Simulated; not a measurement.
# Y2Si: one candidate structure, part 3 of 3

Aim: relax Y2Si from this start, CaCl2 type (Pnnm, No. 58), and see where it ends.

DFT PBE, scalar-relativistic, plane waves, PAW.

## (4) The relaxation

input.yaml

```yaml
crystal:
  lattice:
    - [6.5663668612, 0.0, 0.0]
    - [0.0, 6.6508683464, 0.0]
    - [0.0, 0.0, 4.1309908085]
  atoms:
    - { symbol: "Y", position: [0.8487554501, 0.251410708, 0.5] }
    - { symbol: "Y", position: [0.6512445499, 0.751410708, 0.0] }
    - { symbol: "Y", position: [0.1512445499, 0.748589292, 0.5] }
    - { symbol: "Y", position: [0.3487554501, 0.248589292, 0.0] }
    - { symbol: Si, position: [0.5, 0.5, 0.5] }
    - { symbol: Si, position: [0.0, 0.0, 0.0] }
basis:
  ecutwfc: 420
kpoints:
  mp_grid: { grid: [6, 6, 10] }
hamiltonian:
  xc: pbe
scf:
  occupations: { method: gaussian, width: 0.1 }
output:
  forces: true
  stress: true
  eigenvalues: true
relax:
  adjacent_minimum: "off"
  f_tol: 0.01
  max_steps: 80
  cell: { stress_tol: 0.05 }
```

On the command line:

```console
$ dft run input.yaml --threads 1 --pin off --max-ram 2560MiB --backend cpu --events-out ev --progress --plain --runs-dir out
```

Standard output:

```text
Warning: RAYON_NUM_THREADS=1 ignored (pool sized by the plan → 1); use --threads N
Engine: dft, x86_64-unknown-linux-gnu
Pseudopotentials: kind: paw
Pseudopotential: Y, paw, valence charge 11, recommended cutoff 420 eV (normal), Y.paw
Pseudopotential: Si, paw, valence charge 4, recommended cutoff 420 eV (normal), Si.paw
Functional definition: PBE
  parameter kappa = 0.804
  parameter beta = 0.06672455060314922
  exchange = pbe_x(kappa = kappa, mu = beta*pi^2/3)
  correlation = pbe_c(beta = beta)
Crystal: 6 atoms, lattice volume = 180.409 Å³
Basis set: ecut = 420 eV, 3503 PW (Γ), exchange–correlation on 90×90×60 points (8 copies of the dense FFT grid, shifted against one another)
Bands: 32, of which v1, the nominal top of the filled ones, is band 26 counted from 1 (25 counted from 0)
Symmetry: 8 space group operations
Space group: Pnnm (ITA 58), of the structure as read, at distance tolerance 5.7e-5 Å
k-points: 96 of 360
Non-local potential: Y, projectors of the file, l = 0: 3, l = 1: 2, l = 2: 2, l = 3: 1
Non-local potential: Si, projectors of the file, l = 0: 2, l = 1: 2, l = 2: 2
PAW form: soft (Blöchl's): semilocal exchange-correlation on the pseudo side does not see the compensation charge
PAW one-centre angular grid: Y, 590 points (default); XC on 64 Gauss nodes
PAW one-centre angular grid: Si, 110 points (default); XC on 64 Gauss nodes
Initial density: superposition of atomic densities (neutral atoms: chi_scale 0, normalization atom), corrected by the library's trained network
Initial wavefunctions: pseudopotential atomic-orbital guess
Functional: x = pbe(κ = 0.804, μ = 0.2195149727645171), c = pbe(β = 0.06672455060314922)
SCF iter   1: F=—  HF=-16668.453627 eV  |F-HF|=—  |Δ(HF+E_count)|=         —  Δρ=3.34e-3  dr2=3.71e-2  ethr=1.77e-3  ⟨swp⟩=6.2  Hψ=14061  notcnv=0
preconditioner: auto → Kerker (q_TF=auto, 2.217 Å⁻¹)  [metal: Δε(μ)=0.003 eV  Ē_g=3.676 eV  σ=0.100 eV  W_gap=0.02  n_scr=38 (ndim 8)  ℏωp=12.4 eV  f_vac=0.000  D(μ)=8.96/eV (n_scr^D=74)]
SCF iter   2: F=—  HF=-16668.451190 eV  |F-HF|=—  |Δ(HF+E_count)|=   2.44e-3  Δρ=2.14e-3  dr2=1.68e-2  ethr=7.14e-5  ⟨swp⟩=1.1  Hψ=3851  notcnv=0
SCF iter   3: F=—  HF=-16668.448374 eV  |F-HF|=—  |Δ(HF+E_count)|=   2.82e-3  Δρ=4.76e-4  dr2=9.82e-4  ethr=3.23e-5  ⟨swp⟩=2.0  Hψ=3336  notcnv=0
SCF iter   4: F=—  HF=-16668.448188 eV  |F-HF|=—  |Δ(HF+E_count)|=   1.86e-4  Δρ=1.32e-4  dr2=3.63e-5  ethr=1.89e-6  ⟨swp⟩=1.9  Hψ=3285  notcnv=0
SCF iter   5: F=—  HF=-16668.448194 eV  |F-HF|=—  |Δ(HF+E_count)|=   5.43e-6  Δρ=2.15e-5  dr2=9.08e-7  ethr=6.98e-8  ⟨swp⟩=2.0  Hψ=3806  notcnv=0
SCF iter   6: F=-16668.448194 eV  HF=-16668.448194 eV  |F-HF|=1.30e-8  |Δ(HF+E_count)|=   3.60e-7  Δρ=5.23e-6  dr2=5.40e-8  ethr=1.92e-10  ⟨swp⟩=7.6  Hψ=13120  notcnv=0
SCF 1 converged in 6 iterations: F = -16668.448194 eV  dr2 = 5.40e-8
relax step   1: F+E_penalty+E_count = -16668.44819405 eV  Δ(F+E_penalty+E_count) = +0.000e0 eV  max|allowed force component| = 2.730e-2 eV/Å  Δτ_max = 0.0000 Å  P = +0.052 GPa  Ω = 180.409 Å³  (6 SCF iters, dr2 threshold 1.00e-7 eV, accepted)
Crystal: 6 atoms, lattice volume = 180.239 Å³
Basis set: ecut = 420 eV, 3477 PW (Γ), exchange–correlation on 90×90×60 points (8 copies of the dense FFT grid, shifted against one another)
Initial density: handed on by an earlier stage of this run
Initial wavefunctions: those handed on with the density
iter 1 solved again at ethr=5.11e-6 eV; its pass at ethr=3.10e-3 eV (dr2=2.66e-3 eV) is discarded
SCF iter   1: F=—  HF=-16668.450154 eV  |F-HF|=—  |Δ(HF+E_count)|=         —  Δρ=9.60e-4  dr2=2.62e-3  ethr=5.11e-6  ⟨swp⟩=2.0  Hψ=16427  notcnv=0
preconditioner: auto → Kerker (q_TF=auto, 2.218 Å⁻¹)  [metal: Δε(μ)=0.006 eV  Ē_g=3.646 eV  σ=0.100 eV  W_gap=0.03  n_scr=38 (ndim 8)  ℏωp=12.4 eV  f_vac=0.000  D(μ)=9.02/eV (n_scr^D=74)]
SCF iter   2: F=—  HF=-16668.449796 eV  |F-HF|=—  |Δ(HF+E_count)|=   3.58e-4  Δρ=5.21e-4  dr2=7.58e-4  ethr=5.04e-6  ⟨swp⟩=1.2  Hψ=3104  notcnv=0
SCF iter   3: F=—  HF=-16668.449682 eV  |F-HF|=—  |Δ(HF+E_count)|=   1.14e-4  Δρ=8.12e-5  dr2=2.09e-5  ethr=1.46e-6  ⟨swp⟩=2.0  Hψ=3742  notcnv=0
SCF iter   4: F=—  HF=-16668.449684 eV  |F-HF|=—  |Δ(HF+E_count)|=   1.50e-6  Δρ=2.39e-5  dr2=1.77e-6  ethr=4.02e-8  ⟨swp⟩=2.1  Hψ=3901  notcnv=0
SCF iter   5: F=—  HF=-16668.449683 eV  |F-HF|=—  |Δ(HF+E_count)|=   8.51e-8  Δρ=6.33e-6  dr2=1.19e-7  ethr=3.41e-9  ⟨swp⟩=2.5  Hψ=4510  notcnv=0
SCF iter   6: F=-16668.449683 eV  HF=-16668.449683 eV  |F-HF|=7.71e-10  |Δ(HF+E_count)|=   2.60e-8  Δρ=1.34e-6  dr2=2.90e-9  ethr=1.16e-10  ⟨swp⟩=4.8  Hψ=10429  notcnv=0
SCF 2 converged in 6 iterations: F = -16668.449683 eV  dr2 = 2.90e-9
relax step   2: F+E_penalty+E_count = -16668.44968344 eV  Δ(F+E_penalty+E_count) = -1.489e-3 eV  max|allowed force component| = 2.876e-2 eV/Å  Δτ_max = 0.0202 Å  P = -0.064 GPa  Ω = 180.239 Å³  energy of the carried Pulay correction = +7.178e-6 eV  (6 SCF iters, dr2 threshold 6.03e-8 eV, accepted)
Crystal: 6 atoms, lattice volume = 180.271 Å³
iter 1 solved again at ethr=4.24e-7 eV; its pass at ethr=3.10e-3 eV (dr2=2.20e-4 eV) is discarded
SCF iter   1: F=—  HF=-16668.450542 eV  |F-HF|=—  |Δ(HF+E_count)|=         —  Δρ=3.52e-4  dr2=1.82e-4  ethr=4.24e-7  ⟨swp⟩=2.9  Hψ=16741  notcnv=0
preconditioner: auto → Kerker (q_TF=auto, 2.218 Å⁻¹)  [metal: Δε(μ)=0.011 eV  Ē_g=3.653 eV  σ=0.100 eV  W_gap=0.06  n_scr=38 (ndim 8)  ℏωp=12.4 eV  f_vac=0.000  D(μ)=9.04/eV (n_scr^D=78)]
SCF iter   2: F=—  HF=-16668.450530 eV  |F-HF|=—  |Δ(HF+E_count)|=   1.19e-5  Δρ=2.09e-4  dr2=6.94e-5  ethr=3.50e-7  ⟨swp⟩=1.0  Hψ=3072  notcnv=0
SCF iter   3: F=—  HF=-16668.450528 eV  |F-HF|=—  |Δ(HF+E_count)|=   2.11e-6  Δρ=2.36e-5  dr2=1.77e-6  ethr=1.33e-7  ⟨swp⟩=2.0  Hψ=3940  notcnv=0
SCF iter   4: F=-16668.450527 eV  HF=-16668.450527 eV  |F-HF|=3.08e-8  |Δ(HF+E_count)|=   1.74e-7  Δρ=7.59e-6  dr2=1.38e-7  ethr=3.30e-10  ⟨swp⟩=3.4  Hψ=12116  notcnv=0
SCF 3 converged in 4 iterations: F = -16668.450527 eV  dr2 = 1.38e-7
relax step   3: F+E_penalty+E_count = -16668.45052731 eV  Δ(F+E_penalty+E_count) = -8.439e-4 eV  max|allowed force component| = 1.557e-2 eV/Å  Δτ_max = 0.0060 Å  P = -0.057 GPa  Ω = 180.271 Å³  energy of the carried Pulay correction = +5.815e-6 eV  (4 SCF iters, dr2 threshold 1.72e-7 eV, accepted)
Crystal: 6 atoms, lattice volume = 180.119 Å³
iter 1 solved again at ethr=5.48e-7 eV; its pass at ethr=3.10e-3 eV (dr2=2.85e-4 eV) is discarded
SCF iter   1: F=—  HF=-16668.451002 eV  |F-HF|=—  |Δ(HF+E_count)|=         —  Δρ=3.89e-4  dr2=2.35e-4  ethr=5.48e-7  ⟨swp⟩=2.9  Hψ=16881  notcnv=0
preconditioner: auto → Kerker (q_TF=auto, 2.218 Å⁻¹)  [metal: Δε(μ)=0.006 eV  Ē_g=3.655 eV  σ=0.100 eV  W_gap=0.04  n_scr=38 (ndim 8)  ℏωp=12.4 eV  f_vac=0.000  D(μ)=8.95/eV (n_scr^D=78)]
SCF iter   2: F=—  HF=-16668.450986 eV  |F-HF|=—  |Δ(HF+E_count)|=   1.64e-5  Δρ=2.34e-4  dr2=9.00e-5  ethr=4.52e-7  ⟨swp⟩=1.0  Hψ=3072  notcnv=0
SCF iter   3: F=—  HF=-16668.450984 eV  |F-HF|=—  |Δ(HF+E_count)|=   1.63e-6  Δρ=2.57e-5  dr2=1.80e-6  ethr=1.73e-7  ⟨swp⟩=2.0  Hψ=3932  notcnv=0
SCF iter   4: F=—  HF=-16668.450985 eV  |F-HF|=—  |Δ(HF+E_count)|=   1.97e-7  Δρ=8.20e-6  dr2=1.59e-7  ethr=3.47e-9  ⟨swp⟩=2.2  Hψ=4293  notcnv=0
SCF iter   5: F=-16668.450985 eV  HF=-16668.450985 eV  |F-HF|=1.98e-9  |Δ(HF+E_count)|=   1.96e-8  Δρ=2.03e-6  dr2=7.57e-9  ethr=1.08e-10  ⟨swp⟩=4.5  Hψ=9981  notcnv=0
SCF 4 converged in 5 iterations: F = -16668.450985 eV  dr2 = 7.57e-9
relax step   4: F+E_penalty+E_count = -16668.45098465 eV  Δ(F+E_penalty+E_count) = -4.573e-4 eV  max|allowed force component| = 6.506e-4 eV/Å  Δτ_max = 0.0054 Å  P = -0.003 GPa  Ω = 180.119 Å³  energy of the carried Pulay correction = +1.221e-5 eV  (5 SCF iters, dr2 threshold 5.62e-8 eV, accepted)
Initial wavefunctions: pseudopotential atomic-orbital guess (no wavefunctions were taken with the density)
iter 1 solved again at ethr=6.00e-7 eV; its pass at ethr=3.10e-3 eV (dr2=3.12e-4 eV) is discarded
SCF iter   1: F=—  HF=-16668.450982 eV  |F-HF|=—  |Δ(HF+E_count)|=         —  Δρ=8.58e-6  dr2=1.91e-8  ethr=6.00e-7  ⟨swp⟩=2.9  Hψ=21012  notcnv=0
eigensolver tolerance schedule: the retry pair's looser diagonalisation over-reported the residual by 16317.19 of it (diagonalisation noise at an unbounded share of the residual, at the tolerance the schedule requests for it); recorded, not acted on — ethr = c·dr2/N_el stays at c = 1.0e-1
preconditioner: auto → Kerker (q_TF=auto, 2.218 Å⁻¹)  [metal: Δε(μ)=0.007 eV  Ē_g=3.655 eV  σ=0.100 eV  W_gap=0.04  n_scr=38 (ndim 8)  ℏωp=12.4 eV  f_vac=0.000  D(μ)=8.96/eV (n_scr^D=78)]
SCF iter   2: F=—  HF=-16668.450984 eV  |F-HF|=—  |Δ(HF+E_count)|=   2.71e-6  Δρ=4.45e-6  dr2=5.88e-9  ethr=3.67e-11  ⟨swp⟩=3.0  Hψ=6296  notcnv=0
SCF iter   3: F=—  HF=-16668.450984 eV  |F-HF|=—  |Δ(HF+E_count)|=   8.51e-8  Δρ=4.76e-7  dr2=3.84e-10  ethr=1.13e-11  ⟨swp⟩=3.0  Hψ=5830  notcnv=0
SCF iter   4: F=—  HF=-16668.450984 eV  |F-HF|=—  |Δ(HF+E_count)|=  2.84e-10  Δρ=2.09e-7  dr2=9.66e-11  ethr=1.00e-12  ⟨swp⟩=5.5  Hψ=10788  notcnv=0
SCF iter   5: F=-16668.450984 eV  HF=-16668.450984 eV  |F-HF|=0.00e0  |Δ(HF+E_count)|=  4.73e-11  Δρ=3.25e-8  dr2=1.83e-12  ethr=1.00e-12  ⟨swp⟩=4.0  Hψ=9480  notcnv=0
SCF 5 converged in 5 iterations: F = -16668.450984 eV  dr2 = 1.83e-12
relax step   5: F+E_penalty+E_count = -16668.45098445 eV  Δ(F+E_penalty+E_count) = +1.952e-7 eV  max|allowed force component| = 6.603e-4 eV/Å  Δτ_max = 0.0000 Å  P = -0.003 GPa  Ω = 180.119 Å³  stress off target by 3.75e-2 GPa  SCF on the basis re-selected at this cell (its energy is not comparable with the rows above)  (5 SCF iters)
basis re-selected at this cell: Δ(F+E_penalty+E_count) = +1.952e-7 eV, ΔP = +0.000 GPa vs the last step (what re-selecting the basis moved, of the pressure what is left beyond the Pulay correction that the steps carried, after the strain that the cell walked since its last selection, with what the two solves' SCF thresholds leave and, on support functions, any second-order correction that the steps lacked; it is no measure of the basis error at this ecutwfc). This SCF's stress stands 3.75e-2 GPa from its target on what of the cell is left free (relax.cell.stress_tol is 5.00e-2 GPa) and its largest allowed force component is 6.60e-4 eV/Å (relax.f_tol is 1.00e-2 eV/Å): within both
SCF converged after 5 iterations
Free energy (F): -16668.450984 eV
Harris-Foulkes:  -16668.450984 eV  (|F-HF|=0.00e0)
Internal energy: -16668.406172 eV  (E = F + TS)
E sigma→0 (E₀):  -16668.428578 eV
Entropy (-TS):   -0.044812 eV (-7.469 meV/atom)
Fermi energy:    7.851396 eV
--- Per-component energies (eV) ---
  E_band       = -527.396580
  E_kinetic    = 1296.358157
  E_local      = -2761.604954  (includes V_loc(G=0)·N_el)
  E_nonlocal   = 251.728345
  E_hartree    = 895.523949
  E_xc         = -802.268022
  E_vxc        = -887.673275  (∫ρ·V_xc dr)
  E_paw        = -12326.567241  (= ΣΔE_a)
  E_vpaw       = -217.252766  (= ΣTr[D̂ρ^β])
  E_aug_tail   = 0.000026  (compensation charges beyond the density's cutoff)
  E_ewald      = -3221.576434
  E_smearing   = -0.044812  (= −TS)
  E_closure    = 0.000000  (closes the sum)
  Σ components = -16668.450984   (vs F -16668.450984, Δ=0.00e0)
--- Forces (eV/Å), atoms counted from 1 ---
  atom   1  Y      0.00012299    -0.00066035     0.00000000
  atom   2  Y     -0.00012299    -0.00066035     0.00000000
  atom   3  Y     -0.00012299     0.00066035     0.00000000
  atom   4  Y      0.00012299     0.00066035     0.00000000
  atom   5  Si     0.00000000    -0.00000000     0.00000000
  atom   6  Si     0.00000000     0.00000000     0.00000000
  max |Σ_I F_I| component: 8.67e-19 eV/Å
--- Stress (GPa, compression-positive) ---
        0.029111       0.000000      -0.000000
        0.000000      -0.037518      -0.000000
       -0.000000      -0.000000      -0.001657
  P = ⅓ Tr σ = -0.0034 GPa (-0.034 kbar)
--- Band table (eV; the first three rows and the last of 96) ---
  k-point 0: bands = ["-34.8136", "-34.7986", "-34.7911", "-34.7906", "-14.9701", "-14.9210", "-14.8885", "-14.8248", "-14.8062", "-14.8004", "-14.7572", "-14.7293", "-14.7158", "-14.6927", "-14.6915", "-14.6826", "0.0347", "1.2883", "4.7469", "5.1265", "6.3250", "6.3642", "6.6568", "6.7680", "7.3767", "7.7665", "8.1501", "8.9847", "9.1995", "9.4038", "9.4301", "9.8655"]
  k-point 1: bands = ["-34.8127", "-34.7980", "-34.7913", "-34.7904", "-14.9656", "-14.9159", "-14.8835", "-14.8274", "-14.8065", "-14.8053", "-14.7650", "-14.7389", "-14.7274", "-14.6948", "-14.6932", "-14.6846", "0.1071", "1.3033", "4.8533", "5.2231", "6.1509", "6.3838", "6.7275", "6.7649", "7.2545", "7.5539", "8.3298", "8.9632", "8.9864", "9.4274", "9.4938", "9.6730"]
  k-point 2: bands = ["-34.8100", "-34.7965", "-34.7918", "-34.7900", "-14.9530", "-14.9015", "-14.8709", "-14.8356", "-14.8200", "-14.8037", "-14.7851", "-14.7638", "-14.7581", "-14.7052", "-14.6948", "-14.6903", "0.3105", "1.3370", "5.1537", "5.4872", "5.7672", "6.4325", "6.6657", "6.7501", "6.9292", "7.5875", "8.5296", "8.5521", "8.7220", "9.1328", "9.6316", "9.7390"]
  k-point 95: bands = ["-34.7949", "-34.7949", "-34.7939", "-34.7939", "-14.9406", "-14.9406", "-14.9124", "-14.9124", "-14.8080", "-14.8080", "-14.7909", "-14.7909", "-14.7241", "-14.7241", "-14.7072", "-14.7072", "1.1705", "1.1705", "5.4660", "5.4660", "5.7134", "5.7134", "6.5005", "6.5005", "7.5869", "7.5869", "7.9993", "7.9993", "9.0029", "9.0029", "10.3081", "10.3081"]
--- Relaxed structure (4 steps of the walk, 4 accepted, 1 SCFs on fresh bases) ---
  F+E_penalty+E_count = -16668.45098445 eV   max|allowed force component| = 6.603e-4 eV/Å   (the final SCF, on the basis selected at the relaxed cell)
  cell:  # Å, volume = 180.1194 Å³
    - [6.630292052206758, 0.0, 0.0]
    - [0.0, 6.661716153042587, 0.0]
    - [0.0, 0.0, 4.07794720500966]
  atoms:
    - { symbol: Y, position: [0.8476524162273945, 0.2543149155742813, 0.5] }
    - { symbol: Y, position: [0.6523475837726056, 0.7543149155742814, 0.0] }
    - { symbol: Y, position: [0.1523475837726054, 0.7456850844257188, 0.5] }
    - { symbol: Y, position: [0.3476524162273946, 0.24568508442571874, 0.0] }
    - { symbol: Si, position: [0.5, 0.5000000000000001, 0.5] }
    - { symbol: Si, position: [-6.604578729171808e-20, 8.422526101483499e-20, 0.0] }
```

Wall time 80 s (1 thread of Intel Xeon 6975P-C (Granite Rapids), shared host); peak memory 0.74 GiB.

Relaxation path:

```
step  energy from step 1 (eV/cell)  largest force component (eV/Å)  pressure (GPa)  volume (Å³)
   1                        0.0000                          0.0273            0.05       180.41
   2                       -0.0015                          0.0288           -0.06       180.24
   3                       -0.0023                          0.0156           -0.06       180.27
   4                       -0.0028                          0.0007            0.00       180.12
   5                       -0.0028                          0.0007            0.00       180.12
```

Step 1 is the start. Step 5 repeats the geometry before it on a plane-wave basis chosen anew for that cell, so its energy need not be comparable with the rows above.

|  | before | after | change |
| --- | --- | --- | --- |
| a (Å) | 6.566 | 6.630 | +1.0 % |
| b (Å) | 6.651 | 6.662 | +0.2 % |
| c (Å) | 4.131 | 4.078 | -1.3 % |
| volume (Å³/atom) | 30.07 | 30.02 | -0.2 % |
| shortest distance (Å) | 2.825 | 2.827 | +0.1 % |
| space group (0.01 Å) | Pnnm | Pnnm | same |

The run keeps the 8 symmetry operations of the start, so it could not have lowered the symmetry.

## (5) Results

What follows sums up all 3 parts. Changes of volume or cell count from the first structure of part 1.

Formation energies count from the elements, computed with the same settings in runs not shown here.

```
                          quantity                                                                      value
                              cell  a = 6.630 Å, b = 6.662 Å, c = 4.078 Å, α = 90.00°, β = 90.00°, γ = 90.00°
                       space group                                                              Pnnm (No. 58)
                            volume                                                              30.02 Å³/atom
                   gap on the mesh                                                               none (metal)
formation energy from the elements                                                             -0.355 eV/atom
```

**Reading.** The space group stayed Pnnm, and from the first guess the volume went from 23.98 to 30.02 Å³/atom. With -0.36 eV/atom it lies under the elements, which doesn't yet make it stable against other compounds of them.
